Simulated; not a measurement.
# BSe2: a trial structure relaxed

Where does BSe2 go from the start given, random cell with space group I4_1md (No. 109)?

Method: DFT PBE, scalar-relativistic, plane waves, PAW.

**1. The starting structure**

Symmetry: I4_1md, No. 109, tetragonal system. Conventional cell: a = 6.597 Å, b = 6.597 Å, c = 6.197 Å, α = 90.00°, β = 90.00°, γ = 90.00°. Around B (site symmetry 2mm) lie 2 Se at 2.03 Å. Se (site symmetry m) has 1 B at 2.03 Å as nearest neighbours.

As a file:

```
CELL_PARAMETERS angstrom
-3.29842 3.29842 3.09864
3.29842 -3.29842 3.09864
3.29842 3.29842 -3.09864
ATOMIC_POSITIONS crystal
B 0.62053 0.62053 0.00000
B 0.37053 0.87053 0.50000
Se 0.17874 0.42874 0.25000
Se 0.17874 0.92874 0.75000
Se 0.67874 0.42874 0.25000
Se 0.17874 0.42874 0.75000
```

**2. A loose first relaxation**

Contents of input.yaml:

```yaml
crystal:
  lattice:
    - [-3.2984185536, 3.2984185536, 3.0986416076]
    - [3.2984185536, -3.2984185536, 3.0986416076]
    - [3.2984185536, 3.2984185536, -3.0986416076]
  atoms:
    - { symbol: B, position: [0.6205270733, 0.6205270733, 0.0] }
    - { symbol: B, position: [0.3705270733, 0.8705270733, 0.5] }
    - { symbol: Se, position: [0.1787428608, 0.4287428608, 0.25] }
    - { symbol: Se, position: [0.1787428608, 0.9287428608, 0.75] }
    - { symbol: Se, position: [0.6787428608, 0.4287428608, 0.25] }
    - { symbol: Se, position: [0.1787428608, 0.4287428608, 0.75] }
basis:
  ecutwfc: 420
kpoints:
  mp_grid: { grid: [4, 4, 4] }
hamiltonian:
  xc: pbe
scf:
  occupations: { method: gaussian, width: 0.1 }
  lower_state_search: "off"
output:
  forces: true
  stress: true
  eigenvalues: true
relax:
  adjacent_minimum: "off"
  f_tol: 0.04
  max_steps: 70
  cell: { stress_tol: 0.4 }
```

Started as:

```
> dft run input.yaml --threads 1 --pin off --max-ram 2560MiB --backend cpu --events-out ev --progress --plain --runs-dir out
```

Standard output:

```text
Warning: RAYON_NUM_THREADS=1 ignored (pool sized by the plan → 1); use --threads N
Engine: dft, aarch64-unknown-linux-gnu
Pseudopotentials: kind: paw
Pseudopotential: B, paw, valence charge 3, recommended cutoff 420 eV (normal), B.paw
Pseudopotential: Se, paw, valence charge 16, recommended cutoff 420 eV (normal), Se.paw
Functional definition: PBE
  parameter kappa = 0.804
  parameter beta = 0.06672455060314922
  exchange = pbe_x(kappa = kappa, mu = beta*pi^2/3)
  correlation = pbe_c(beta = beta)
Crystal: 6 atoms, lattice volume = 134.847 Å³
Basis set: ecut = 420 eV, 2643 PW (Γ), exchange–correlation on 80×80×80 points (8 copies of the dense FFT grid, shifted against one another)
Bands: 42, of which v1, the nominal top of the filled ones, is band 35 counted from 1 (34 counted from 0)
Symmetry: 8 space group operations
Space group: I41md (ITA 109), of the structure as read, at distance tolerance 5.1e-5 Å
k-points: 13 of 64 (time reversal used)
Non-local potential: B, projectors of the file, l = 0: 2, l = 1: 2, l = 2: 1
Non-local potential: Se, projectors of the file, l = 0: 2, l = 1: 2, l = 2: 3, l = 3: 1
PAW form: soft (Blöchl's): semilocal exchange-correlation on the pseudo side does not see the compensation charge
PAW one-centre angular grid: B, 110 points (default); XC on 64 Gauss nodes
PAW one-centre angular grid: Se, 590 points (default); XC on 64 Gauss nodes
Initial density: superposition of atomic densities (neutral atoms: chi_scale 0, normalization atom), corrected by the library's trained network
Initial wavefunctions: pseudopotential atomic-orbital guess
Functional: x = pbe(κ = 0.804, μ = 0.2195149727645171), c = pbe(β = 0.06672455060314922)
SCF iter   1: F=—  HF=-22181.803524 eV  |F-HF|=—  |Δ(HF+E_count)|=         —  Δρ=9.34e-3  dr2=2.35e-1  ethr=1.77e-3  ⟨swp⟩=7.1  Hψ=2085  notcnv=0
preconditioner: auto → LDOS  [metal: Δε(μ)=0.057 eV  Ē_g=8.797 eV  σ=0.100 eV  W_gap=0.31  n_scr=42 (ndim 8)  ℏωp=17.5 eV  f_vac=0.062  D(μ)=6.06/eV (n_scr^D=54)  β→1.0]
SCF iter   2: F=—  HF=-22181.773173 eV  |F-HF|=—  |Δ(HF+E_count)|=   3.04e-2  Δρ=4.24e-3  dr2=2.45e-2  ethr=3.36e-4  ⟨swp⟩=2.0  Hψ=740  notcnv=0  defer=14
SCF iter   3: F=—  HF=-22181.771340 eV  |F-HF|=—  |Δ(HF+E_count)|=   1.83e-3  Δρ=1.92e-3  dr2=8.65e-3  ethr=3.51e-5  ⟨swp⟩=2.0  Hψ=674  notcnv=0  defer=14
SCF iter   4: F=—  HF=-22181.770721 eV  |F-HF|=—  |Δ(HF+E_count)|=   6.19e-4  Δρ=9.16e-4  dr2=2.77e-3  ethr=1.24e-5  ⟨swp⟩=2.0  Hψ=656  notcnv=0  defer=14
SCF iter   5: F=—  HF=-22181.770360 eV  |F-HF|=—  |Δ(HF+E_count)|=   3.61e-4  Δρ=1.65e-4  dr2=7.54e-5  ethr=3.95e-6  ⟨swp⟩=2.0  Hψ=646  notcnv=0  defer=14
SCF iter   6: F=—  HF=-22181.770363 eV  |F-HF|=—  |Δ(HF+E_count)|=   3.78e-6  Δρ=3.89e-5  dr2=2.94e-6  ethr=1.08e-7  ⟨swp⟩=2.0  Hψ=658  notcnv=0  defer=14
SCF iter   7: F=—  HF=-22181.770365 eV  |F-HF|=—  |Δ(HF+E_count)|=   1.71e-6  Δρ=8.74e-6  dr2=1.66e-7  ethr=4.20e-9  ⟨swp⟩=2.0  Hψ=958  notcnv=0  defer=14
SCF iter   8: F=-22181.770365 eV  HF=-22181.770365 eV  |F-HF|=4.83e-9  |Δ(HF+E_count)|=   1.08e-7  Δρ=4.10e-6  dr2=2.38e-8  ethr=1.43e-10  ⟨swp⟩=8.8  Hψ=2365  notcnv=0
SCF 1 converged in 8 iterations: F = -22181.770365 eV  dr2 = 2.38e-8
relax step   1: F+E_penalty+E_count = -22181.77036501 eV  Δ(F+E_penalty+E_count) = +0.000e0 eV  max|allowed force component| = 1.042e0 eV/Å  Δτ_max = 0.0000 Å  P = +0.784 GPa  Ω = 134.847 Å³  (8 SCF iters, dr2 threshold 1.00e-7 eV, accepted)
[... from here on, the SCF cycles and remarks between the steps are left out ...]
relax step   2: F+E_penalty+E_count = -22182.28185254 eV  Δ(F+E_penalty+E_count) = -5.115e-1 eV  max|allowed force component| = 1.399e0 eV/Å  Δτ_max = 0.1641 Å  P = -0.675 GPa  Ω = 151.001 Å³  energy of the carried Pulay correction = -3.420e-3 eV  (7 SCF iters, dr2 threshold 6.00e-7 eV, accepted)
relax step   3: F+E_penalty+E_count = -22182.03242924 eV  Δ(F+E_penalty+E_count) = +2.494e-1 eV  max|allowed force component| = 3.560e0 eV/Å  Δτ_max = 0.1945 Å  P = +9.151 GPa  Ω = 168.525 Å³  energy of the carried Pulay correction = -6.721e-3 eV  (7 SCF iters, dr2 threshold 6.00e-7 eV, rejected (line search))
relax step   4: F+E_penalty+E_count = -22182.72910509 eV  Δ(F+E_penalty+E_count) = -4.473e-1 eV  max|allowed force component| = 1.406e0 eV/Å  Δτ_max = 0.0948 Å  P = +0.607 GPa  Ω = 159.065 Å³  energy of the carried Pulay correction = -4.987e-3 eV  (9 SCF iters, accepted)
relax step   5: F+E_penalty+E_count = -22183.19078884 eV  Δ(F+E_penalty+E_count) = -4.617e-1 eV  max|allowed force component| = 1.120e0 eV/Å  Δτ_max = 0.0975 Å  P = +1.983 GPa  Ω = 167.840 Å³  energy of the carried Pulay correction = -6.599e-3 eV  (6 SCF iters, dr2 threshold 6.00e-7 eV, accepted)
relax step   6: F+E_penalty+E_count = -22183.83666424 eV  Δ(F+E_penalty+E_count) = -6.459e-1 eV  max|allowed force component| = 7.432e-1 eV/Å  Δτ_max = 0.1448 Å  P = +3.363 GPa  Ω = 179.125 Å³  energy of the carried Pulay correction = -8.542e-3 eV  (6 SCF iters, dr2 threshold 6.00e-7 eV, accepted)
relax step   7: F+E_penalty+E_count = -22184.66202756 eV  Δ(F+E_penalty+E_count) = -8.254e-1 eV  max|allowed force component| = 7.102e-1 eV/Å  Δτ_max = 0.1950 Å  P = +1.996 GPa  Ω = 195.566 Å³  energy of the carried Pulay correction = -1.114e-2 eV  (7 SCF iters, dr2 threshold 6.00e-7 eV, accepted)
relax step   8: F+E_penalty+E_count = -22185.00205644 eV  Δ(F+E_penalty+E_count) = -3.400e-1 eV  max|allowed force component| = 7.614e-1 eV/Å  Δτ_max = 0.1994 Å  P = -0.985 GPa  Ω = 215.423 Å³  energy of the carried Pulay correction = -1.396e-2 eV  (7 SCF iters, dr2 threshold 6.00e-7 eV, accepted)
relax step   9: F+E_penalty+E_count = -22185.09715335 eV  Δ(F+E_penalty+E_count) = -9.510e-2 eV  max|allowed force component| = 6.202e-2 eV/Å  Δτ_max = 0.0325 Å  P = +0.180 GPa  Ω = 223.314 Å³  energy of the carried Pulay correction = -1.500e-2 eV  (6 SCF iters, dr2 threshold 6.00e-7 eV, accepted)
relax step  10: F+E_penalty+E_count = -22185.09687725 eV  Δ(F+E_penalty+E_count) = +2.761e-4 eV  max|allowed force component| = 2.267e-2 eV/Å  Δτ_max = 0.0141 Å  P = -0.174 GPa  Ω = 225.872 Å³  energy of the carried Pulay correction = -1.533e-2 eV  (5 SCF iters, dr2 threshold 2.40e-7 eV, accepted)
relax step  11: F+E_penalty+E_count = -22185.09965502 eV  Δ(F+E_penalty+E_count) = -2.778e-3 eV  max|allowed force component| = 1.058e-2 eV/Å  Δτ_max = 0.0033 Å  P = +0.009 GPa  Ω = 223.556 Å³  energy of the carried Pulay correction = -1.503e-2 eV  (6 SCF iters, accepted)
relax step  12: F+E_penalty+E_count = -22185.30988603 eV  Δ(F+E_penalty+E_count) = -2.102e-1 eV  max|allowed force component| = 5.260e-2 eV/Å  Δτ_max = 0.0000 Å  P = +1.272 GPa  Ω = 223.556 Å³  stress off target by 1.43e0 GPa  SCF on the basis re-selected at this cell (its energy is not comparable with the rows above)  (7 SCF iters)
relax step  13: F+E_penalty+E_count = -22185.42836986 eV  Δ(F+E_penalty+E_count) = -1.185e-1 eV  max|allowed force component| = 6.830e-2 eV/Å  Δτ_max = 0.0634 Å  P = +0.664 GPa  Ω = 242.591 Å³  energy of the carried Pulay correction = -2.615e-3 eV  (6 SCF iters, dr2 threshold 6.00e-7 eV, accepted)
relax step  14: F+E_penalty+E_count = -22185.48307937 eV  Δ(F+E_penalty+E_count) = -5.471e-2 eV  max|allowed force component| = 1.638e-1 eV/Å  Δτ_max = 0.0641 Å  P = +0.419 GPa  Ω = 265.298 Å³  energy of the carried Pulay correction = -5.473e-3 eV  (6 SCF iters, dr2 threshold 6.00e-7 eV, accepted)
relax step  15: F+E_penalty+E_count = -22185.48959161 eV  Δ(F+E_penalty+E_count) = -6.512e-3 eV  max|allowed force component| = 9.745e-2 eV/Å  Δτ_max = 0.0045 Å  P = -0.076 GPa  Ω = 271.793 Å³  energy of the carried Pulay correction = -6.265e-3 eV  (5 SCF iters, dr2 threshold 6.00e-7 eV, accepted)
relax step  16: F+E_penalty+E_count = -22185.49460441 eV  Δ(F+E_penalty+E_count) = -5.013e-3 eV  max|allowed force component| = 2.496e-2 eV/Å  Δτ_max = 0.0050 Å  P = -0.017 GPa  Ω = 275.318 Å³  energy of the carried Pulay correction = -6.706e-3 eV  (5 SCF iters, dr2 threshold 5.94e-7 eV, accepted)
relax step  17: F+E_penalty+E_count = -22185.49910996 eV  Δ(F+E_penalty+E_count) = -4.506e-3 eV  max|allowed force component| = 1.761e-2 eV/Å  Δτ_max = 0.0156 Å  P = -0.005 GPa  Ω = 279.187 Å³  energy of the carried Pulay correction = -7.206e-3 eV  (7 SCF iters, accepted)
relax step  18: F+E_penalty+E_count = -22185.50105965 eV  Δ(F+E_penalty+E_count) = -1.950e-3 eV  max|allowed force component| = 4.741e-2 eV/Å  Δτ_max = 0.0232 Å  P = +0.004 GPa  Ω = 280.168 Å³  energy of the carried Pulay correction = -7.376e-3 eV  (7 SCF iters, accepted)
relax step  19: F+E_penalty+E_count = -22185.50206875 eV  Δ(F+E_penalty+E_count) = -1.009e-3 eV  max|allowed force component| = 2.874e-2 eV/Å  Δτ_max = 0.0049 Å  P = +0.008 GPa  Ω = 278.145 Å³  energy of the carried Pulay correction = -7.145e-3 eV  (4 SCF iters, dr2 threshold 1.41e-7 eV, accepted)
relax step  20: F+E_penalty+E_count = -22185.52188403 eV  Δ(F+E_penalty+E_count) = -1.982e-2 eV  max|allowed force component| = 2.339e-2 eV/Å  Δτ_max = 0.0000 Å  P = +0.084 GPa  Ω = 278.145 Å³  stress off target by 1.21e-1 GPa  SCF on the basis re-selected at this cell (its energy is not comparable with the rows above)  (7 SCF iters)
basis re-selected at this cell: Δ(F+E_penalty+E_count) = -1.982e-2 eV, ΔP = +0.076 GPa vs the last step (what re-selecting the basis moved, of the pressure what is left beyond the Pulay correction that the steps carried, after the strain that the cell walked since its last selection, with what the two solves' SCF thresholds leave and, on support functions, any second-order correction that the steps lacked; it is no measure of the basis error at this ecutwfc). The dense FFT grid was sized anew with the basis: this SCF ran on 48×48×48 points, the steps before it on 45×45×45, so part of this shift can come from that change (see relax.cell in the input reference). This SCF's stress stands 1.21e-1 GPa from its target on what of the cell is left free (relax.cell.stress_tol is 4.00e-1 GPa) and its largest allowed force component is 2.34e-2 eV/Å (relax.f_tol is 4.00e-2 eV/Å): within both
SCF converged after 7 iterations
Free energy (F): -22185.521884 eV
Harris-Foulkes:  -22185.521884 eV  (|F-HF|=2.98e-10)
Internal energy: -22185.499824 eV  (E = F + TS)
E sigma→0 (E₀):  -22185.510854 eV
Entropy (-TS):   -0.022060 eV (-3.677 meV/atom)
Fermi energy:    -0.433508 eV
--- Per-component energies (eV) ---
  E_band       = -2060.056251
  E_kinetic    = 554.519536
  E_local      = -14775.467016  (includes V_loc(G=0)·N_el)
  E_nonlocal   = -2354.680383
  E_hartree    = 7051.501103
  E_xc         = -472.209954
  E_vxc        = -456.515435  (∫ρ·V_xc dr)
  E_paw        = -7803.028551  (= ΣΔE_a)
  E_vpaw       = 869.090189  (= ΣTr[D̂ρ^β])
  E_aug_tail   = -0.002406  (compensation charges beyond the density's cutoff)
  E_ewald      = -4386.132153
  E_smearing   = -0.022060  (= −TS)
  E_closure    = -0.000000  (closes the sum)
  Σ components = -22185.521884   (vs F -22185.521884, Δ=0.00e0)
--- Forces (eV/Å), atoms counted from 1 ---
  atom   1  B      0.00000000     0.00000000    -0.01217090
  atom   2  B     -0.00000000    -0.00000000    -0.01217090
  atom   3  Se    -0.02338679     0.00000000     0.00608442
  atom   4  Se     0.02338679    -0.00000000     0.00608442
  atom   5  Se     0.00000000     0.02338679     0.00608442
  atom   6  Se     0.00000000    -0.02338679     0.00608442
  max |Σ_I F_I| component: 4.12e-6 eV/Å
--- Stress (GPa, compression-positive) ---
        0.065524      -0.000000       0.000000
       -0.000000       0.065524       0.000000
        0.000000       0.000000       0.120775
  P = ⅓ Tr σ = 0.0839 GPa (0.839 kbar)
--- Band table (eV; the first three rows and the last of 13) ---
  k-point 0: bands = ["-47.3614", "-47.3614", "-47.3604", "-47.3601", "-47.3373", "-47.3372", "-47.3372", "-47.3365", "-47.3127", "-47.3120", "-47.3120", "-47.3118", "-47.3051", "-47.3047", "-47.3047", "-47.3043", "-47.3005", "-47.3004", "-47.3004", "-47.3003", "-13.6398", "-12.8295", "-12.7134", "-12.7134", "-6.2745", "-5.1084", "-3.7782", "-3.7782", "-2.7999", "-2.7098", "-2.7098", "-2.0617", "-1.4127", "-0.2246", "-0.2246", "0.0821", "2.5974", "3.1272", "3.1272", "3.4277", "3.5617", "5.5162"]
[... 3 lines left out ...]
--- Relaxed structure (18 steps of the walk, 17 accepted, 2 SCFs on fresh bases) ---
  F+E_penalty+E_count = -22185.52188403 eV   max|allowed force component| = 2.339e-2 eV/Å   (the final SCF, on the basis selected at the relaxed cell)
  cell:  # Å, volume = 278.1455 Å³
    - [-4.05435756741287, 4.05435756741287, 4.230268232093666]
    - [4.05435756741287, -4.05435756741287, 4.230268232093666]
    - [4.05435756741287, 4.05435756741287, -4.230268232093666]
  atoms:
    - { symbol: B, position: [0.49860141652237666, 0.49860141652237666, 1.2368631021495183e-17] }
    - { symbol: B, position: [0.24860141652237663, 0.7486014165223767, 0.5] }
    - { symbol: Se, position: [0.2397056891888117, 0.5160344171543868, 0.27632872796557506] }
    - { symbol: Se, position: [0.23970568918881166, 0.9633769612232363, 0.7236712720344247] }
    - { symbol: Se, position: [0.7133769612232367, 0.4897056891888118, 0.223671272034425] }
    - { symbol: Se, position: [0.26603441715438675, 0.4897056891888118, 0.7763287279655752] }
```

Run time: 3.3 min. Hardware: 1 thread of Arm Neoverse V2, shared host; peak memory 0.47 GiB.

Relaxation path:

```csv
step,E - E(step 1) (eV/cell),largest force component (eV/Å),pressure (GPa),volume (Å³)
1,0.0000,1.0418,0.78,134.85
2,-0.5115,1.3992,-0.67,151.00
3,-0.2621,3.5602,9.15,168.52
4,-0.9587,1.4065,0.61,159.07
5,-1.4204,1.1198,1.98,167.84
6,-2.0663,0.7432,3.36,179.13
7,-2.8917,0.7102,2.00,195.57
8,-3.2317,0.7614,-0.98,215.42
9,-3.3268,0.0620,0.18,223.31
10,-3.3265,0.0227,-0.17,225.87
11,-3.3293,0.0106,0.01,223.56
12,-3.5395,0.0526,1.27,223.56
13,-3.6580,0.0683,0.66,242.59
14,-3.7127,0.1638,0.42,265.30
15,-3.7192,0.0974,-0.08,271.79
16,-3.7242,0.0250,-0.02,275.32
17,-3.7287,0.0176,0.00,279.19
18,-3.7307,0.0474,0.00,280.17
19,-3.7317,0.0287,0.01,278.15
20,-3.7515,0.0234,0.08,278.15
```

Step 1 is the start. Steps 12, 20 each repeat the geometry before them on a plane-wave basis chosen anew, so the energy can jump there without any move. Step 3 was tried and not accepted.

Lengths and angles in the start's conventional setting:

|  | before | after | change |
| --- | --- | --- | --- |
| a (Å) | 6.597 | 8.109 | +22.9 % |
| b (Å) | 6.597 | 8.109 | +22.9 % |
| c (Å) | 6.197 | 8.461 | +36.5 % |
| volume (Å³/atom) | 22.47 | 46.36 | +106.3 % |
| shortest distance (Å) | 2.033 | 1.815 | -10.7 % |
| space group (0.01 Å) | I4_1md | I4_1md | same |

The end holds layers, chains or molecules that no bond joins, and this functional has no dispersion term, so the space between them comes out too large.

Forces and stress were held to the start's 8 operations: a distortion of lower symmetry was not tested.

(Continued in part 2 of 2.)
